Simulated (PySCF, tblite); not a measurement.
**C₇H₁₃GeN: geometry, infrared bands and NMR shifts**

Aim: predict the infrared bands and NMR shifts of C₇H₁₃GeN (`C=C[C@@H]1C[NH][GeH2][C@@H]1C=C`).

Computed with tblite 0.8.0 and PySCF 2.14.0, with density-fitted response routines of our own, on a single molecule in the gas phase. Atoms are numbered from 0 throughout.

### 1 The molecule as given

22 atoms, charge 0, multiplicity 1; geometry from: force field or distance geometry start.

Bonds of the start (Å): C0–C1 1.36, C1–C2 1.50, C2–C3 1.47, C3–N4 1.45, N4–Ge5 1.90, Ge5–C6 1.97, C6–C7 1.45, C7–C8 1.33, C6–C2 1.48, C0–H9 1.08, C0–H10 1.09, C1–H11 1.08, C2–H12 1.13, C3–H13 1.14, C3–H14 1.09, N4–H15 1.05, Ge5–H16 1.52, Ge5–H17 1.53, C6–H18 1.13, C7–H19 1.08, C8–H20 1.09, C8–H21 1.11.

### 2 Optimising the geometry with GFN2-xTB

The job: settings as JSON, then the geometry in Å.

```
{"job": {"kind": "relax", "xc": "GFN2-xTB", "basis": "xTB"}, "charge": 0, "multiplicity": 1}
C      2.572500     1.330900     0.065600
C      1.565700     0.567600    -0.434100
C      0.689900    -0.160300     0.536700
C      0.891800    -1.602000     0.319200
N     -0.178600    -2.382400     0.905100
Ge    -1.596300    -1.458600     0.044100
C     -0.712000     0.279200     0.339900
C     -0.998000     1.254500    -0.696500
C     -2.107700     1.984600    -0.637000
H      2.688200     1.411400     1.139700
H      3.202800     1.851800    -0.656800
H      1.453200     0.493100    -1.500600
H      1.054900     0.131900     1.560500
H      1.816400    -1.902900     0.911100
H      1.067400    -1.803900    -0.732600
H     -0.139500    -3.383500     0.597300
H     -1.639200    -1.733100    -1.449400
H     -2.923300    -1.593400     0.794700
H     -1.185700     0.667000     1.295500
H     -0.356600     1.424700    -1.548900
H     -2.839100     1.914400     0.171000
H     -2.337000     2.728500    -1.426100
```

Run with:

```sh
$ OMP_NUM_THREADS=1 python probes_run.py task.json out
```

This one command runs all jobs of the session in turn.

Log:

```text
step      E/eV     max force
  0    -717.15133    3.316
  1    -717.51933    2.814
  2    -717.61190    1.225
  3    -717.66955    0.656
  4    -717.74159    0.455
  5    -717.77726    0.490
  6    -717.81964    0.478
  7    -717.84347    0.382
  8    -717.86572    0.333
  9    -717.88215    0.313
 10    -717.89431    0.244
 11    -717.90303    0.223
 12    -717.91207    0.229
 13    -717.92154    0.289
 14    -717.92887    0.250
 15    -717.93271    0.127
 16    -717.93467    0.105
 17    -717.93625    0.093
 18    -717.93760    0.128
 19    -717.93878    0.113
 20    -717.94009    0.081
 21    -717.94179    0.109
 22    -717.94368    0.112
 23    -717.94524    0.126
 24    -717.94635    0.097
 25    -717.94730    0.075
 26    -717.94832    0.090
 27    -717.94942    0.095
 28    -717.95044    0.088
 29    -717.95137    0.063
 30    -717.95238    0.082
 31    -717.95359    0.088
 32    -717.95497    0.102
 33    -717.95639    0.107
 34    -717.95770    0.082
 35    -717.95883    0.068
 36    -717.95979    0.066
 37    -717.96070    0.077
 38    -717.96176    0.077
 39    -717.96317    0.092
 40    -717.96497    0.110
 41    -717.96697    0.106
 42    -717.96884    0.108
 43    -717.97045    0.095
 44    -717.97197    0.101
 45    -717.97365    0.101
 46    -717.97535    0.090
 47    -717.97682    0.072
 48    -717.97807    0.068
 49    -717.97940    0.072
 50    -717.98102    0.092
 51    -717.98297    0.093
 52    -717.98446    0.164
 53    -717.98703    0.154
 54    -717.98954    0.110
 55    -717.99563    0.153
 56    -717.99789    0.114
 57    -718.00111    0.116
 58    -718.00466    0.103
 59    -718.00633    0.136
 60    -718.01024    0.173
 61    -718.01605    0.175
 62    -718.01973    0.210
 63    -718.02287    0.147
 64    -718.02657    0.135
 65    -718.02959    0.101
 66    -718.03181    0.095
 67    -718.03531    0.155
 68    -718.03874    0.144
 69    -718.04203    0.130
 70    -718.04481    0.103
 71    -718.04750    0.124
 72    -718.04976    0.191
 73    -718.05310    0.188
 74    -718.05823    0.141
 75    -718.06251    0.102
 76    -718.06481    0.106
 77    -718.06710    0.094
 78    -718.06955    0.118
 79    -718.07149    0.111
 80    -718.07337    0.094
 81    -718.07485    0.082
 82    -718.07709    0.079
 83    -718.07857    0.098
 84    -718.08141    0.117
 85    -718.08391    0.133
 86    -718.08650    0.115
 87    -718.08848    0.078
 88    -718.09017    0.119
 89    -718.09199    0.111
 90    -718.09432    0.138
 91    -718.09665    0.123
 92    -718.09839    0.168
 93    -718.10030    0.109
 94    -718.10239    0.113
 95    -718.10458    0.127
 96    -718.10663    0.107
 97    -718.10822    0.081
 98    -718.10956    0.077
 99    -718.11098    0.093
100    -718.11243    0.092
101    -718.11373    0.092
102    -718.11473    0.089
103    -718.11558    0.068
104    -718.11646    0.065
105    -718.11750    0.083
106    -718.11889    0.106
107    -718.12094    0.101
108    -718.12372    0.163
109    -718.12682    0.128
110    -718.12959    0.128
111    -718.13201    0.119
112    -718.13433    0.127
113    -718.13702    0.132
114    -718.14012    0.121
115    -718.14340    0.189
116    -718.14672    0.200
117    -718.15087    0.216
118    -718.15523    0.217
119    -718.15872    0.121
120    -718.16215    0.125
121    -718.16520    0.103
122    -718.16697    0.099
123    -718.16855    0.097
124    -718.16971    0.066
125    -718.17097    0.060
126    -718.17175    0.074
127    -718.17262    0.070
128    -718.17329    0.053
129    -718.17381    0.043
130    -718.17415    0.034
131    -718.17445    0.039
132    -718.17473    0.044
133    -718.17512    0.047
134    -718.17557    0.055
135    -718.17597    0.048
136    -718.17631    0.043
137    -718.17662    0.051
138    -718.17697    0.057
139    -718.17731    0.046
140    -718.17757    0.037
141    -718.17773    0.028
142    -718.17785    0.023
143    -718.17796    0.026
144    -718.17809    0.030
145    -718.17823    0.029
146    -718.17834    0.020
147    -718.17843    0.019
148    -718.17850    0.020
149    -718.17857    0.020
150    -718.17865    0.021
151    -718.17875    0.026
152    -718.17887    0.028
153    -718.17900    0.024
154    -718.17915    0.028
155    -718.17932    0.031
156    -718.17954    0.039
157    -718.17986    0.047
158    -718.18039    0.052
159    -718.18110    0.060
160    -718.18187    0.057
161    -718.18256    0.057
162    -718.18307    0.060
163    -718.18348    0.096
164    -718.18411    0.058
165    -718.18468    0.049
166    -718.18523    0.037
167    -718.18542    0.053
168    -718.18570    0.032
169    -718.18586    0.029
170    -718.18596    0.041
171    -718.18606    0.024
172    -718.18613    0.018
173    -718.18619    0.013
174    -718.18625    0.014
175    -718.18629    0.014
176    -718.18634    0.013
177    -718.18638    0.011
178    -718.18642    0.011
179    -718.18645    0.011
180    -718.18647    0.010
181    -718.18650    0.011
182    -718.18653    0.011
183    -718.18655    0.009
```

Along the way: (not every step is listed)

```csv
step,energy from step 0 (eV),largest force (eV/Å)
0,0.0000,3.3163
1,-0.3680,2.8138
2,-0.4606,1.2247
3,-0.5182,0.6561
4,-0.5903,0.4551
5,-0.6259,0.4896
6,-0.6683,0.4785
7,-0.6921,0.3824
8,-0.7144,0.3330
25,-0.7960,0.0753
42,-0.8175,0.1083
59,-0.8550,0.1357
76,-0.9135,0.1058
93,-0.9490,0.1093
110,-0.9783,0.1283
127,-1.0213,0.0702
144,-1.0268,0.0296
161,-1.0312,0.0572
178,-1.0351,0.0111
179,-1.0351,0.0112
180,-1.0351,0.0102
181,-1.0352,0.0108
182,-1.0352,0.0107
183,-1.0352,0.0093
```

Distances of close pairs at the start and the end, largest changes first:

```csv
bond,before (Å),after (Å),change (Å)
N4–Ge5,1.899,1.824,-0.075
C2–C6,1.482,1.544,+0.061
C2–C3,1.472,1.532,+0.060
C6–H18,1.135,1.091,-0.043
C3–H13,1.138,1.095,-0.043
N4–H15,1.048,1.009,-0.039
C0–C1,1.359,1.320,-0.039
C6–C7,1.452,1.486,+0.035
```

The next job starts from the end point, and lists it.

### 3 Vibrational analysis with GFN2-xTB

The job: settings as JSON, then the geometry in Å.

```
{"job": {"kind": "ir", "xc": "GFN2-xTB", "basis": "xTB"}, "charge": 0, "multiplicity": 1}
C      2.448541     1.568221     0.758264
C      1.624653     0.871543    -0.001559
C      0.682553    -0.167713     0.511762
C      0.886017    -1.523390    -0.171683
N     -0.166243    -2.403299     0.320125
Ge    -1.720589    -1.492461     0.602416
C     -0.789958     0.260557     0.335932
C     -1.099982     0.781346    -1.021084
C     -1.694192     1.936424    -1.263055
H      2.500901     1.417933     1.824328
H      3.105760     2.317231     0.350649
H      1.587668     1.044793    -1.069342
H      0.851689    -0.320187     1.583528
H      1.864160    -1.933458     0.101970
H      0.871167    -1.401318    -1.263496
H     -0.142187    -3.315000    -0.110803
H     -2.840974    -1.783838    -0.379654
H     -2.214156    -1.857412     1.982823
H     -1.044396     1.014736     1.082656
H     -0.822831     0.136311    -1.847190
H     -1.979562     2.602488    -0.464740
H     -1.918449     2.265879    -2.263481
```

Log:

```text
mode    cm-1     km/mol
  1      44.9      0.01
  2      65.4      0.36
  3      75.7      0.15
  4     145.3      0.44
  5     191.3      0.18
  6     222.7      1.06
  7     250.8      0.48
  8     292.0     10.19
  9     345.0     19.73
 10     373.3      2.14
 11     419.9     90.63
 12     434.9     27.57
 13     480.3     63.63
 14     523.4      7.87
 15     537.5     30.90
 16     618.0    148.27
 17     632.3     15.33
 18     677.3     60.06
 19     688.3     71.02
 20     742.1     26.28
 21     833.8    251.49
 22     853.8      0.67
 23     883.7     18.42
 24     895.6     12.78
 25     943.7     10.72
 26     966.4      2.60
 27    1010.5      5.52
 28    1018.3     16.48
 29    1026.2      2.68
 30    1045.6      4.68
 31    1079.0     45.70
 32    1114.1     28.04
 33    1142.1      2.46
 34    1153.2      5.04
 35    1193.7      7.10
 36    1201.0     36.94
 37    1249.5      2.01
 38    1262.3      2.20
 39    1298.9      6.56
 40    1306.5      2.93
 41    1312.3      1.50
 42    1343.7      2.81
 43    1418.9      4.76
 44    1419.4      3.09
 45    1508.1      1.68
 46    1703.1     20.25
 47    1715.2     12.30
 48    1850.5    359.50
 49    1926.3    545.46
 50    2858.4     61.84
 51    2922.0     43.56
 52    2930.7     74.10
 53    2953.9     48.97
 54    3026.2     41.95
 55    3056.3     35.30
 56    3094.3     22.52
 57    3098.5     24.19
 58    3120.9     47.10
 59    3124.9     58.73
 60    3433.0      4.93
```

The strongest bands and the atoms that carry them (share of the mass-weighted mode):

```csv
cm⁻¹,km/mol,atoms
420,90.6,"H15 37 %, N4 18 %"
480,63.6,"N4 27 %, C3 17 %, Ge5 12 %"
618,148.3,"H17 48 %, H16 26 %"
688,71.0,"N4 46 %, H15 29 %"
834,251.5,"H17 49 %, H16 48 %"
1850,359.5,"H16 87 %, H17 12 %"
1926,545.5,"H17 87 %, H16 11 %"
2931,74.1,"H13 78 %, H12 10 %"
```

### 4 NMR shieldings: PBE0/pcSseg-1

Same as in step 3 but for these lines:

```diff
@@ -1,2 +1,2 @@
-{"job": {"kind": "ir", "xc": "GFN2-xTB", "basis": "xTB"}, "charge": 0, "multiplicity": 1}
+{"job": {"kind": "nmr", "xc": "PBE0", "basis": "pcSseg-1"}, "charge": 0, "multiplicity": 1}
 C      2.448541     1.568221     0.758264
```

With the program's defaults for keys left out, this is: GIAO PBE0/pcSseg-1 NMR shielding, non-relativistic, gas phase.

Log:

```text
coarse grid: 80936 points
cycle   1  E = -2405.2428613788  dE =  4.898e-01  |g| = 9.801e-01  |ddm| = 4.375e+00
cycle   2  E = -2405.1843728219  dE =  5.849e-02  |g| = 1.083e+00  |ddm| = 1.309e+00
cycle   3  E = -2405.3457721503  dE = -1.614e-01  |g| = 1.439e-01  |ddm| = 8.641e-01
cycle   4  E = -2405.3493764953  dE = -3.604e-03  |g| = 6.277e-02  |ddm| = 1.623e-01
cycle   5  E = -2405.3501759496  dE = -7.995e-04  |g| = 1.018e-02  |ddm| = 6.226e-02
cycle   6  E = -2405.3501976182  dE = -2.167e-05  |g| = 4.355e-03  |ddm| = 1.429e-02
cycle   7  E = -2405.3502019590  dE = -4.341e-06  |g| = 1.476e-03  |ddm| = 4.994e-03
final grid: 172328 points
cycle   8  E = -2405.3501758576  dE =  1.022e-06  |g| = 2.596e-03  |ddm| = 4.789e-03
cycle   9  E = -2405.3501715479  dE =  4.310e-06  |g| = 4.873e-03  |ddm| = 6.732e-03
cycle  10  E = -2405.3501775391  dE = -5.991e-06  |g| = 2.317e-04  |ddm| = 4.386e-03
cycle  11  E = -2405.3501775512  dE = -1.212e-08  |g| = 4.317e-05  |ddm| = 2.822e-04
cycle  12  E = -2405.3501775514  dE = -2.719e-10  |g| = 7.013e-06  |ddm| = 3.729e-05
converged SCF energy = -2405.3501775514

GIAO shielding tensors (ppm)
atom      isotropic    diamagn.    paramagn.     s11        s22        s33       span
  0 C       65.136     252.961    -187.826    -46.656     84.327    157.737    204.393
  1 C       37.295     254.572    -217.278    -87.424     44.110    155.197    242.621
  2 C      133.019     247.060    -114.042    120.127    125.990    152.940     32.813
  3 C      132.108     246.908    -114.800    106.709    123.755    165.860     59.152
  4 N      247.912     324.662     -76.750    192.821    234.214    316.701    123.880
  5 Ge    1370.895    2756.206   -1385.311   1287.343   1323.208   1502.133    214.790
  6 C      141.953     247.867    -105.914    129.774    142.677    153.410     23.637
  7 C       42.936     256.558    -213.621    -83.455     45.998    166.266    249.721
  8 C       67.847     252.357    -184.510    -41.741     88.153    157.130    198.871
  9 H       26.257      31.587      -5.331     22.301     25.357     31.112      8.811
 10 H       26.417      28.806      -2.389     23.048     25.261     30.940      7.892
 11 H       25.592      31.979      -6.387     22.220     24.457     30.100      7.880
 12 H       29.216      34.343      -5.126     25.639     26.611     35.399      9.760
 13 H       28.418      30.253      -1.835     23.166     27.484     34.603     11.437
 14 H       28.511      32.118      -3.607     24.557     26.500     34.476      9.919
 15 H       31.752      31.493       0.259     21.389     28.674     45.193     23.804
 16 H       26.752      28.915      -2.164     20.694     21.163     38.399     17.705
 17 H       26.586      29.220      -2.634     19.651     21.007     39.101     19.450
 18 H       29.143      33.969      -4.826     26.335     27.489     33.604      7.269
 19 H       25.475      32.728      -7.253     21.726     23.841     30.857      9.131
 20 H       26.393      31.380      -4.987     22.531     25.504     31.145      8.614
 21 H       26.502      29.084      -2.582     23.040     25.186     31.282      8.242
```

Run time: 2 min. Hardware: 1 thread of Arm Neoverse N1, shared host; peak memory 1.2 GiB.

The references, computed at this level on geometries of the same kind, shield at (ppm): ¹H TMS 31.72, ¹³C TMS 186.9, ¹⁵N NH3 267.7, ⁷³Ge GeMe4 1331. Their shielding less the atom's gives the shift. The references are single molecules in the gas phase, so shifts against H2O, NH3, PH3, H3PO4 or CFCl3 are not on the usual liquid scales and can be off by tens of ppm.

```csv
atoms,environment,σ (ppm),δ (ppm)
C1,alkene CH,37.3,149.6
C7,alkene CH,42.9,144.0
C0,terminal =CH2 carbon,65.1,121.8
C8,terminal =CH2 carbon,67.8,119.1
C3,sp3 CH2 bonded to N,132.1,54.8
C2,allylic sp3 CH,133.0,53.9
C6,allylic sp3 CH bonded to Ge,142.0,45.0
H19,hydrogen on an alkene CH,25.47,6.24
H11,hydrogen on an alkene CH,25.59,6.12
H9,hydrogen on a terminal =CH2 carbon,26.26,5.46
H20,hydrogen on a terminal =CH2 carbon,26.39,5.32
H10,hydrogen on a terminal =CH2 carbon,26.42,5.30
H21,hydrogen on a terminal =CH2 carbon,26.50,5.21
H17,"hydrogen on a germanium bonded to C, N, in a 5-membered ring",26.59,5.13
H16,"hydrogen on a germanium bonded to C, N, in a 5-membered ring",26.75,4.97
H13,hydrogen on an sp3 CH2 bonded to N,28.42,3.30
H14,hydrogen on an sp3 CH2 bonded to N,28.51,3.21
H18,hydrogen on an allylic sp3 CH bonded to Ge,29.14,2.57
H12,hydrogen on an allylic sp3 CH,29.22,2.50
H15,"hydrogen on a nitrogen bonded to C, Ge, in a 5-membered ring",31.75,-0.04
N4,"nitrogen bonded to C, Ge, H, in a 5-membered ring",247.9,19.8
Ge5,"germanium bonded to C, N, 2 H, in a 5-membered ring",1371,-40
```

The run also stored atomic charges by several schemes (e):

```csv
atoms,Mulliken,IAO,Hirshfeld,ESP fit
C0,-0.12,-0.32,-0.11,-0.43
C1,-0.13,-0.13,-0.04,-0.14
C2,-0.28,-0.11,-0.03,0.06
C3,0.10,-0.14,-0.03,-0.11
N4,-0.72,-0.66,-0.26,-0.71
Ge5,0.66,0.73,0.37,0.45
C6,-0.45,-0.33,-0.10,-0.23
C7,-0.17,-0.13,-0.04,-0.04
C8,-0.12,-0.33,-0.11,-0.49
```

Mayer bond orders: C0–C1 1.99, C1–C2 1.00, C2–C3 0.99, C3–N4 0.96, N4–Ge5 0.90, Ge5–C6 0.88, C6–C7 0.96, C7–C8 1.98, C6–C2 0.96.

Ring of atoms C2, C3, N4, Ge5, C6: NICS(0) -6.2, NICS(1) -3.0, NICS(1)zz -2.9 ppm (means of both faces).

Orbitals, density, ELF and potential are computed afterwards from the orbital file.

Frontier orbitals at PBE0/pcSseg-1, with the share of their density that lies nearest to each atom:

```csv
orbital,energy (eV),lies on
HOMO,-6.38,"N4 56 %; H14, H15 about 7 % each"
LUMO,0.09,"C7, C8 about 17 % each; Ge5 10 %; H17 9 %"
```

ELF in a plane through or near 6 of the atoms.

Ten even steps from '0' (0.00) to '9' (1.00):
```
0000000000000000000000000000
0000000000000000000000000000
0000000000000000000000000000
0000000000000000000000000000
0000000000003520000000000000
0000000000008960244310000000
0000001342004763778620000000
0000013576213655674410000000
0004998688585884477410000000
0007999662676541122357620000
0002897236641344223899980000
0000010012201687201999970000
0000000000026631520289710000
0000000000258889751001000000
0000000000245346652000000000
0000000000014776320000000000
0000000000001342000000000000
0000000000000000000000000000
0000000000000000000000000000
0000000000000000000000000000
```
The map spans 12.9 Å across and 12.4 Å up, centred on the molecule. Atoms in the plane (x, y in Å): C1 (-1.8, 0.4), N4 (1.7, 1.7), C7 (0.4, -1.6), C8 (0.0, -2.9), H10 (-3.9, 0.4), H16 (3.3, -0.6).

On the surface of density 0.002 e/bohr³ the electrostatic potential runs from -1.21 V near N4 to 1.22 V near H15.

### 5 What came out

```
                                 quantity                                                                              value
strongest single infrared mode (GFN2-xTB)                                                              1926 cm⁻¹, 545 km/mol
             zero-point energy (GFN2-xTB)                                                                     110.2 kcal/mol
   ¹³C shifts against TMS (PBE0/pcSseg-1)                                   149.6, 144.0, 121.8, 119.1, 54.8, 53.9, 45.0 ppm
    ¹H shifts against TMS (PBE0/pcSseg-1)  6.24, 6.12, 5.46, 5.32, 5.30, 5.21, 5.13, 4.97, 3.30, 3.21, 2.57, 2.50, -0.04 ppm
   ¹⁵N shifts against NH3 (PBE0/pcSseg-1)                                                                           19.8 ppm
⁷³Ge shifts against GeMe4 (PBE0/pcSseg-1)                                                                            -40 ppm
    surface potential, least and greatest                                                                 -1.21 V and 1.22 V
```

**Reading.** The optimisation took 183 steps and gained 1.035 eV; among the close pairs (by a distance rule), N4–Ge5 changed most, from 1.899 to 1.824 Å. No mode is imaginary among the 60: a minimum at this level. The strongest single mode, at 1926 cm⁻¹, moves mainly H17. Unscaled tight-binding wavenumbers are off by several per cent, some by more. Its intensities can rank the bands wrongly. Spin-orbit coupling is left out, which matters for shieldings and couplings at and beside the heavy atoms.
